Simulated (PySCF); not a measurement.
# B2BrH4NO: NMR shifts and electronic excitations at several levels of theory

How much do the NMR shifts and electronic excitations of B2BrH4NO (`BOB(N)Br`) depend on the level of theory, and what does each level cost?

Computed with PySCF 2.14.0, with density-fitted response routines of our own, on a single molecule in the gas phase. Atoms are numbered from 0 throughout.

### 1 The starting structure

9 atoms, charge 0, multiplicity 1; geometry from: PBE0-D3(BJ)/def2-SVP.

Bonds of the start (Å): B0–O1 1.35, O1–B2 1.37, B2–N3 1.39, B2–Br4 1.94, B0–H5 1.21, B0–H6 1.21, N3–H7 1.01, N3–H8 1.01.

### 2 NMR shieldings: PBE0/6-31G*

Job settings and geometry (Å):

```
{"job": {"kind": "nmr", "xc": "PBE0", "basis": "6-31G*", "pop": true}, "charge": 0, "multiplicity": 1}
B     -1.781016     0.600893     0.391404
O     -0.428750     0.618329     0.418410
B      0.525050    -0.229398    -0.087617
N      1.780866    -0.287474     0.505206
Br     0.161109    -1.329165    -1.644512
H     -2.374371    -0.339839    -0.085991
H     -2.352895     1.550459     0.875151
H      2.006339     0.275836     1.315258
H      2.522773    -0.883977     0.169487
```

Method: GIAO PBE0/6-31G* NMR shielding, non-relativistic, gas phase.

Launch:

```console
$ OMP_NUM_THREADS=1 python probes_run.py task.json out
```

This one command runs all jobs of the session in turn.

Log:

```text
coarse grid: 37880 points
cycle   1  E = -2755.4917918433  dE = -5.198e-01  |g| = 6.332e-01  |ddm| = 2.805e+00
cycle   2  E = -2755.3938310138  dE =  9.796e-02  |g| = 9.570e-01  |ddm| = 1.106e+00
cycle   3  E = -2755.5687993931  dE = -1.750e-01  |g| = 9.180e-02  |ddm| = 7.332e-01
cycle   4  E = -2755.5704521592  dE = -1.653e-03  |g| = 4.038e-02  |ddm| = 1.183e-01
cycle   5  E = -2755.5707898517  dE = -3.377e-04  |g| = 7.680e-03  |ddm| = 3.412e-02
cycle   6  E = -2755.5708040970  dE = -1.425e-05  |g| = 3.204e-03  |ddm| = 1.161e-02
cycle   7  E = -2755.5708058864  dE = -1.789e-06  |g| = 3.639e-04  |ddm| = 3.340e-03
final grid: 79184 points
cycle   8  E = -2755.5707988954  dE =  4.648e-09  |g| = 4.389e-04  |ddm| = 9.382e-04
cycle   9  E = -2755.5707988613  dE =  3.417e-08  |g| = 5.761e-04  |ddm| = 1.061e-03
cycle  10  E = -2755.5707989462  dE = -8.496e-08  |g| = 4.252e-05  |ddm| = 5.970e-04
cycle  11  E = -2755.5707989466  dE = -3.747e-10  |g| = 6.671e-06  |ddm| = 3.500e-05
converged SCF energy = -2755.5707989466

GIAO shielding tensors (ppm)
atom      isotropic    diamagn.    paramagn.     s11        s22        s33       span
  0 B       65.464     197.565    -132.101     17.308     66.455    112.630     95.322
  1 O      105.418     386.947    -281.528    -32.037      8.263    340.029    372.066
  2 B       84.985     198.264    -113.279     64.466     91.069     99.420     34.954
  3 N      186.357     321.040    -134.682    121.791    204.711    232.570    110.779
  4 Br    2631.179    3122.973    -491.794   2384.054   2591.262   2918.220    534.167
  5 H       26.045      30.150      -4.105     23.903     24.658     29.573      5.669
  6 H       26.273      29.475      -3.202     25.583     25.915     27.321      1.738
  7 H       29.034      29.179      -0.145     23.694     25.276     38.131     14.437
  8 H       29.070      28.737       0.333     22.834     28.533     35.843     13.009
```

Wall time 8 s (1 thread of Arm Neoverse V1, shared host); peak memory 0.49 GiB.

The references, computed at this level on geometries of the same kind, shield at (ppm): ¹H TMS 31.96, ¹⁵N NH3 259.4, ¹⁷O H2O 324.2, ¹¹B BF3·OEt2 112.3, ⁷⁹Br HBr 2580. Their shielding less the atom's gives the shift. The references are single molecules in the gas phase, so shifts against H2O, NH3, PH3, H3PO4 or CFCl3 are not on the usual liquid scales and can be off by tens of ppm. Atoms listed in one row are averaged.

```
 atoms                         environment  σ (ppm)  δ (ppm)
H5, H6     hydrogen on a boron bonded to O    26.16     5.80
H7, H8  hydrogen on a nitrogen bonded to B    29.05     2.91
    B0              boron bonded to O, 2 H     65.5     46.8
    B2            boron bonded to Br, N, O     85.0     27.3
    O1                oxygen bonded to 2 B    105.4    218.8
    N3           nitrogen bonded to B, 2 H    186.4     73.0
   Br4                 bromine bonded to B     2631      -51
```

The run also stored atomic charges by several schemes (e):

```csv
atoms,Mulliken,IAO,Hirshfeld,ESP fit
B0,0.18,0.19,0.18,0.48
O1,-0.33,-0.41,-0.18,-0.32
B2,0.48,0.34,0.21,0.40
N3,-0.79,-0.57,-0.23,-0.83
Br4,-0.23,-0.11,-0.13,-0.18
```

Mayer bond orders: B0–O1 1.25, O1–B2 1.09, B2–N3 1.29, B2–Br4 1.05.

### 3 Shielding tensors: PBE0/def2-SVP

The job, as its differences from that of step 2:

```diff
@@ -1,2 +1,2 @@
-{"job": {"kind": "nmr", "xc": "PBE0", "basis": "6-31G*", "pop": true}, "charge": 0, "multiplicity": 1}
+{"job": {"kind": "nmr", "xc": "PBE0", "basis": "def2-SVP", "pop": true}, "charge": 0, "multiplicity": 1}
 B     -1.781016     0.600893     0.391404
```

Level: GIAO PBE0/def2-SVP NMR shielding, non-relativistic, gas phase.

Log:

```text
coarse grid: 37880 points
cycle   1  E = -2755.3676256508  dE = -5.678e-01  |g| = 6.206e-01  |ddm| = 3.102e+00
cycle   2  E = -2755.2691497565  dE =  9.848e-02  |g| = 9.497e-01  |ddm| = 1.174e+00
cycle   3  E = -2755.4411441679  dE = -1.720e-01  |g| = 8.847e-02  |ddm| = 7.737e-01
cycle   4  E = -2755.4426102500  dE = -1.466e-03  |g| = 4.071e-02  |ddm| = 1.114e-01
cycle   5  E = -2755.4429611068  dE = -3.509e-04  |g| = 7.226e-03  |ddm| = 3.548e-02
cycle   6  E = -2755.4429731479  dE = -1.204e-05  |g| = 3.111e-03  |ddm| = 1.040e-02
cycle   7  E = -2755.4429749366  dE = -1.789e-06  |g| = 3.816e-04  |ddm| = 3.200e-03
final grid: 79184 points
cycle   8  E = -2755.4429702068  dE =  6.838e-09  |g| = 4.516e-04  |ddm| = 9.920e-04
cycle   9  E = -2755.4429701693  dE =  3.743e-08  |g| = 5.948e-04  |ddm| = 1.064e-03
cycle  10  E = -2755.4429702612  dE = -9.182e-08  |g| = 4.206e-05  |ddm| = 5.999e-04
cycle  11  E = -2755.4429702615  dE = -3.483e-10  |g| = 7.271e-06  |ddm| = 3.671e-05
converged SCF energy = -2755.4429702615

GIAO shielding tensors (ppm)
atom      isotropic    diamagn.    paramagn.     s11        s22        s33       span
  0 B       61.974     198.236    -136.262     12.208     61.228    112.486    100.278
  1 O      102.725     380.597    -277.872    -44.204      5.076    347.303    391.506
  2 B       81.268     202.911    -121.643     58.929     88.059     96.817     37.888
  3 N      189.763     306.695    -116.932    120.439    210.808    238.043    117.604
  4 Br    2598.285    3125.322    -527.037   2326.881   2575.620   2892.354    565.473
  5 H       25.547      30.935      -5.388     23.199     24.169     29.274      6.076
  6 H       25.893      29.523      -3.630     25.173     25.530     26.976      1.803
  7 H       28.062      28.786      -0.724     22.485     24.379     37.323     14.838
  8 H       28.100      28.595      -0.495     21.898     27.408     34.994     13.097
```

It took 8.4 s on 1 thread of Arm Neoverse V1, shared host; peak memory 0.71 GiB.

Key values: δ B0 48.7, B2 29.4, O1 240.3, N3 80.1, H5 5.62, H7 3.26 ppm (means over like atoms).

### 4 Shielding tensors: PBE0/def2-TZVP

The job, as its differences from that of step 3:

```diff
@@ -1,2 +1,2 @@
-{"job": {"kind": "nmr", "xc": "PBE0", "basis": "def2-SVP", "pop": true}, "charge": 0, "multiplicity": 1}
+{"job": {"kind": "nmr", "xc": "PBE0", "basis": "def2-TZVP", "pop": true}, "charge": 0, "multiplicity": 1}
 B     -1.781016     0.600893     0.391404
```

With the program's defaults for keys left out, this is: GIAO PBE0/def2-TZVP NMR shielding, non-relativistic, gas phase.

Log:

```text
coarse grid: 37880 points
cycle   1  E = -2755.8738356730  dE = -5.276e-01  |g| = 7.130e-01  |ddm| = 2.348e+00
cycle   2  E = -2755.7524935341  dE =  1.213e-01  |g| = 1.071e+00  |ddm| = 8.732e-01
cycle   3  E = -2755.9554819188  dE = -2.030e-01  |g| = 1.224e-01  |ddm| = 5.543e-01
cycle   4  E = -2755.9580185464  dE = -2.537e-03  |g| = 4.361e-02  |ddm| = 9.150e-02
cycle   5  E = -2755.9583795385  dE = -3.610e-04  |g| = 1.351e-02  |ddm| = 3.046e-02
cycle   6  E = -2755.9584153937  dE = -3.586e-05  |g| = 2.250e-03  |ddm| = 9.349e-03
cycle   7  E = -2755.9584164602  dE = -1.066e-06  |g| = 7.560e-04  |ddm| = 2.153e-03
final grid: 79184 points
cycle   8  E = -2755.9584344406  dE =  9.193e-08  |g| = 1.018e-03  |ddm| = 2.078e-03
cycle   9  E = -2755.9584342097  dE =  2.309e-07  |g| = 1.414e-03  |ddm| = 1.783e-03
cycle  10  E = -2755.9584346965  dE = -4.868e-07  |g| = 9.447e-05  |ddm| = 1.023e-03
cycle  11  E = -2755.9584346980  dE = -1.520e-09  |g| = 6.729e-06  |ddm| = 4.326e-05
cycle  12  E = -2755.9584346980  dE = -3.183e-12  |g| = 4.351e-06  |ddm| = 6.498e-06
converged SCF energy = -2755.9584346980

GIAO shielding tensors (ppm)
atom      isotropic    diamagn.    paramagn.     s11        s22        s33       span
  0 B       52.845     198.986    -146.141      0.451     52.050    106.034    105.584
  1 O       76.950     378.492    -301.542    -70.137    -27.374    328.360    398.497
  2 B       72.741     196.250    -123.509     47.976     80.616     89.632     41.656
  3 N      179.758     316.686    -136.928    110.421    195.161    233.692    123.272
  4 Br    2576.860    3125.620    -548.760   2300.008   2536.958   2893.615    593.608
  5 H       25.558      30.283      -4.725     23.036     24.134     29.505      6.469
  6 H       25.864      29.371      -3.507     25.080     25.896     26.615      1.535
  7 H       28.326      29.428      -1.102     23.046     24.783     37.149     14.103
  8 H       28.287      28.934      -0.647     22.312     27.977     34.572     12.260
```

It took 20 s on 1 thread of Arm Neoverse V1, shared host; peak memory 0.92 GiB.

Key values: δ B0 49.8, B2 29.9, O1 255.6, N3 86.2, H5 5.77, H7 3.17 ppm (means over like atoms).

### 5 Nuclear shieldings: PBE0/cc-pVDZ

The job, as its differences from that of step 4:

```diff
@@ -1,2 +1,2 @@
-{"job": {"kind": "nmr", "xc": "PBE0", "basis": "def2-TZVP", "pop": true}, "charge": 0, "multiplicity": 1}
+{"job": {"kind": "nmr", "xc": "PBE0", "basis": "cc-pVDZ", "pop": true}, "charge": 0, "multiplicity": 1}
 B     -1.781016     0.600893     0.391404
```

With the program's defaults for keys left out, this is: GIAO PBE0/cc-pVDZ NMR shielding, non-relativistic, gas phase.

Log:

```text
coarse grid: 37880 points
cycle   1  E = -2755.7913940572  dE = -4.816e-01  |g| = 6.215e-01  |ddm| = 5.723e+00
cycle   2  E = -2755.6917249047  dE =  9.967e-02  |g| = 9.560e-01  |ddm| = 1.952e+00
cycle   3  E = -2755.8654148649  dE = -1.737e-01  |g| = 9.140e-02  |ddm| = 1.137e+00
cycle   4  E = -2755.8670413252  dE = -1.626e-03  |g| = 3.667e-02  |ddm| = 1.907e-01
cycle   5  E = -2755.8673295224  dE = -2.882e-04  |g| = 9.509e-03  |ddm| = 6.162e-02
cycle   6  E = -2755.8673517482  dE = -2.223e-05  |g| = 2.000e-03  |ddm| = 2.037e-02
cycle   7  E = -2755.8673525940  dE = -8.459e-07  |g| = 6.593e-04  |ddm| = 4.720e-03
final grid: 79184 points
cycle   8  E = -2755.8673342079  dE =  6.060e-08  |g| = 8.365e-04  |ddm| = 2.913e-03
cycle   9  E = -2755.8673340748  dE =  1.331e-07  |g| = 1.094e-03  |ddm| = 3.399e-03
cycle  10  E = -2755.8673344040  dE = -3.292e-07  |g| = 7.164e-05  |ddm| = 1.903e-03
cycle  11  E = -2755.8673344051  dE = -1.076e-09  |g| = 8.042e-06  |ddm| = 1.047e-04
cycle  12  E = -2755.8673344051  dE = -1.683e-11  |g| = 2.407e-06  |ddm| = 1.787e-05
converged SCF energy = -2755.8673344051

GIAO shielding tensors (ppm)
atom      isotropic    diamagn.    paramagn.     s11        s22        s33       span
  0 B       64.395     201.168    -136.773     15.890     63.942    113.353     97.462
  1 O       97.952     370.375    -272.423    -48.681     -0.424    342.960    391.641
  2 B       84.349     205.018    -120.669     61.961     90.734    100.353     38.392
  3 N      191.745     305.103    -113.358    122.957    211.369    240.909    117.953
  4 Br    2598.304    3123.820    -525.516   2322.520   2570.557   2901.834    579.314
  5 H       25.449      31.138      -5.689     23.184     23.993     29.172      5.988
  6 H       25.708      30.120      -4.412     25.016     25.332     26.776      1.760
  7 H       28.059      28.963      -0.904     22.517     24.479     37.182     14.664
  8 H       28.124      28.612      -0.488     21.966     27.574     34.832     12.866
```

It took 9.2 s on 1 thread of Arm Neoverse V1, shared host; peak memory 0.56 GiB.

This run: δ B0 49.4, B2 29.5, O1 245.4, N3 81.4, H5 5.71, H7 3.20 ppm (means over like atoms).

### 6 Nuclear shieldings: PBE0/cc-pVTZ

The job, as its differences from that of step 5:

```diff
@@ -1,2 +1,2 @@
-{"job": {"kind": "nmr", "xc": "PBE0", "basis": "cc-pVDZ", "pop": true}, "charge": 0, "multiplicity": 1}
+{"job": {"kind": "nmr", "xc": "PBE0", "basis": "cc-pVTZ", "pop": true}, "charge": 0, "multiplicity": 1}
 B     -1.781016     0.600893     0.391404
```

With the program's defaults for keys left out, this is: GIAO PBE0/cc-pVTZ NMR shielding, non-relativistic, gas phase.

Log:

```text
coarse grid: 37880 points
cycle   1  E = -2755.9174772979  dE = -5.160e-01  |g| = 6.862e-01  |ddm| = 6.049e+00
cycle   2  E = -2755.7990429226  dE =  1.184e-01  |g| = 1.056e+00  |ddm| = 1.939e+00
cycle   3  E = -2755.9975220771  dE = -1.985e-01  |g| = 1.051e-01  |ddm| = 1.182e+00
cycle   4  E = -2755.9993949932  dE = -1.873e-03  |g| = 4.760e-02  |ddm| = 1.779e-01
cycle   5  E = -2755.9998355042  dE = -4.405e-04  |g| = 9.624e-03  |ddm| = 6.808e-02
cycle   6  E = -2755.9998550925  dE = -1.959e-05  |g| = 2.957e-03  |ddm| = 1.665e-02
cycle   7  E = -2755.9998568551  dE = -1.763e-06  |g| = 6.220e-04  |ddm| = 4.275e-03
final grid: 79184 points
cycle   8  E = -2755.9998643986  dE =  4.955e-08  |g| = 8.165e-04  |ddm| = 2.746e-03
cycle   9  E = -2755.9998642476  dE =  1.511e-07  |g| = 1.129e-03  |ddm| = 2.679e-03
cycle  10  E = -2755.9998645706  dE = -3.231e-07  |g| = 8.959e-05  |ddm| = 1.542e-03
cycle  11  E = -2755.9998645720  dE = -1.330e-09  |g| = 8.257e-06  |ddm| = 1.000e-04
cycle  12  E = -2755.9998645720  dE = -2.092e-11  |g| = 3.148e-06  |ddm| = 1.475e-05
converged SCF energy = -2755.9998645720

GIAO shielding tensors (ppm)
atom      isotropic    diamagn.    paramagn.     s11        s22        s33       span
  0 B       53.637     198.385    -144.748      1.943     52.590    106.379    104.436
  1 O       80.414     376.071    -295.656    -66.034    -21.490    328.767    394.801
  2 B       73.766     199.174    -125.408     49.359     81.435     90.504     41.145
  3 N      179.150     304.745    -125.595    108.790    195.220    233.441    124.651
  4 Br    2567.701    3123.405    -555.705   2274.065   2533.721   2895.316    621.250
  5 H       25.506      30.080      -4.574     22.979     24.042     29.497      6.519
  6 H       25.809      29.601      -3.792     24.996     25.863     26.567      1.570
  7 H       27.940      29.393      -1.453     22.555     24.182     37.083     14.528
  8 H       27.904      29.403      -1.499     21.833     27.431     34.446     12.614
```

Run time: 25 s. Hardware: 1 thread of Arm Neoverse V1, shared host; peak memory 0.96 GiB.

In short: δ B0 49.1, B2 29.0, O1 254.4, N3 87.6, H5 5.63, H7 3.37 ppm (means over like atoms).

### 7 NMR shieldings: PBE0/aug-cc-pVDZ

The job, as its differences from that of step 6:

```diff
@@ -1,2 +1,2 @@
-{"job": {"kind": "nmr", "xc": "PBE0", "basis": "cc-pVTZ", "pop": true}, "charge": 0, "multiplicity": 1}
+{"job": {"kind": "nmr", "xc": "PBE0", "basis": "aug-cc-pVDZ", "pop": true}, "charge": 0, "multiplicity": 1}
 B     -1.781016     0.600893     0.391404
```

With the program's defaults for keys left out, this is: GIAO PBE0/aug-cc-pVDZ NMR shielding, non-relativistic, gas phase.

Log:

```text
coarse grid: 37880 points
cycle   1  E = -2755.8054694580  dE = -4.881e-01  |g| = 6.236e-01  |ddm| = 6.844e+00
cycle   2  E = -2755.6979146298  dE =  1.076e-01  |g| = 9.778e-01  |ddm| = 2.124e+00
cycle   3  E = -2755.8799553184  dE = -1.820e-01  |g| = 9.097e-02  |ddm| = 1.188e+00
cycle   4  E = -2755.8815661351  dE = -1.611e-03  |g| = 3.872e-02  |ddm| = 2.004e-01
cycle   5  E = -2755.8818859293  dE = -3.198e-04  |g| = 9.219e-03  |ddm| = 6.514e-02
cycle   6  E = -2755.8819074264  dE = -2.150e-05  |g| = 2.236e-03  |ddm| = 2.135e-02
cycle   7  E = -2755.8819084262  dE = -9.998e-07  |g| = 7.083e-04  |ddm| = 4.957e-03
final grid: 79184 points
cycle   8  E = -2755.8818918125  dE =  7.702e-08  |g| = 9.210e-04  |ddm| = 4.211e-03
cycle   9  E = -2755.8818916248  dE =  1.877e-07  |g| = 1.240e-03  |ddm| = 3.516e-03
cycle  10  E = -2755.8818920517  dE = -4.269e-07  |g| = 7.874e-05  |ddm| = 2.004e-03
cycle  11  E = -2755.8818920530  dE = -1.308e-09  |g| = 9.622e-06  |ddm| = 1.175e-04
cycle  12  E = -2755.8818920530  dE = -1.728e-11  |g| = 2.718e-06  |ddm| = 2.214e-05
converged SCF energy = -2755.8818920530

GIAO shielding tensors (ppm)
atom      isotropic    diamagn.    paramagn.     s11        s22        s33       span
  0 B       61.837     232.536    -170.698     11.362     61.350    112.800    101.438
  1 O       98.024     359.234    -261.210    -44.335      1.475    336.932    381.267
  2 B       80.657     199.030    -118.373     57.055     88.027     96.890     39.835
  3 N      191.764     274.953     -83.189    125.344    209.698    240.251    114.907
  4 Br    2592.450    3124.852    -532.401   2315.465   2554.288   2907.598    592.134
  5 H       25.364      30.882      -5.518     23.004     23.962     29.127      6.124
  6 H       25.659      26.422      -0.763     24.987     25.425     26.566      1.579
  7 H       27.988      30.279      -2.291     22.769     24.226     36.968     14.199
  8 H       27.997      34.505      -6.508     22.038     27.544     34.410     12.372
```

Wall time 17 s (1 thread of Arm Neoverse V1, shared host); peak memory 0.84 GiB.

This run: δ B0 48.3, B2 29.5, O1 237.9, N3 78.1, H5 5.88, H7 3.40 ppm (means over like atoms).

### 8 NMR shieldings: PBE0/pcSseg-0

The job, as its differences from that of step 7:

```diff
@@ -1,2 +1,2 @@
-{"job": {"kind": "nmr", "xc": "PBE0", "basis": "aug-cc-pVDZ", "pop": true}, "charge": 0, "multiplicity": 1}
+{"job": {"kind": "nmr", "xc": "PBE0", "basis": "pcSseg-0", "pop": true}, "charge": 0, "multiplicity": 1}
 B     -1.781016     0.600893     0.391404
```

With the program's defaults for keys left out, this is: GIAO PBE0/pcSseg-0 NMR shielding, non-relativistic, gas phase.

Log:

```text
coarse grid: 37880 points
cycle   1  E = -2752.5429500982  dE = -1.222e+00  |g| = 5.660e-01  |ddm| = 2.938e+00
cycle   2  E = -2752.4767986599  dE =  6.615e-02  |g| = 8.298e-01  |ddm| = 1.175e+00
cycle   3  E = -2752.6020725201  dE = -1.253e-01  |g| = 8.322e-02  |ddm| = 7.327e-01
cycle   4  E = -2752.6032824473  dE = -1.210e-03  |g| = 4.174e-02  |ddm| = 1.482e-01
cycle   5  E = -2752.6036892045  dE = -4.068e-04  |g| = 6.886e-03  |ddm| = 4.371e-02
cycle   6  E = -2752.6037000795  dE = -1.088e-05  |g| = 2.140e-03  |ddm| = 1.133e-02
cycle   7  E = -2752.6037011762  dE = -1.097e-06  |g| = 2.152e-04  |ddm| = 2.618e-03
final grid: 79184 points
cycle   8  E = -2752.6037210247  dE = -1.427e-08  |g| = 1.595e-04  |ddm| = 6.904e-04
cycle   9  E = -2752.6037210252  dE = -4.843e-10  |g| = 1.642e-04  |ddm| = 4.073e-04
cycle  10  E = -2752.6037210321  dE = -6.853e-09  |g| = 4.313e-05  |ddm| = 1.992e-04
cycle  11  E = -2752.6037210324  dE = -3.574e-10  |g| = 5.888e-06  |ddm| = 3.825e-05
converged SCF energy = -2752.6037210324

GIAO shielding tensors (ppm)
atom      isotropic    diamagn.    paramagn.     s11        s22        s33       span
  0 B       50.897     194.548    -143.651    -11.360     55.070    108.982    120.342
  1 O       70.910     405.326    -334.415   -105.782    -29.798    348.311    454.094
  2 B       74.895     191.836    -116.941     45.667     84.663     94.355     48.688
  3 N      175.388     326.083    -150.695     98.200    197.710    230.254    132.053
  4 Br    2623.490    3119.277    -495.787   2374.421   2618.481   2877.569    503.147
  5 H       25.862      29.217      -3.355     23.296     25.204     29.086      5.790
  6 H       26.117      28.644      -2.527     25.339     25.716     27.295      1.956
  7 H       29.604      30.724      -1.120     24.023     25.776     39.012     14.989
  8 H       29.838      30.395      -0.557     23.972     28.513     37.029     13.058
```

Run time: 5.1 s. Hardware: 1 thread of Arm Neoverse V1, shared host; peak memory 0.45 GiB.

In short: δ B0 54.0, B2 30.0, O1 266.9, N3 90.6, H5 6.84, H7 3.11 ppm (means over like atoms).

(Continued in part 2 of 2.)
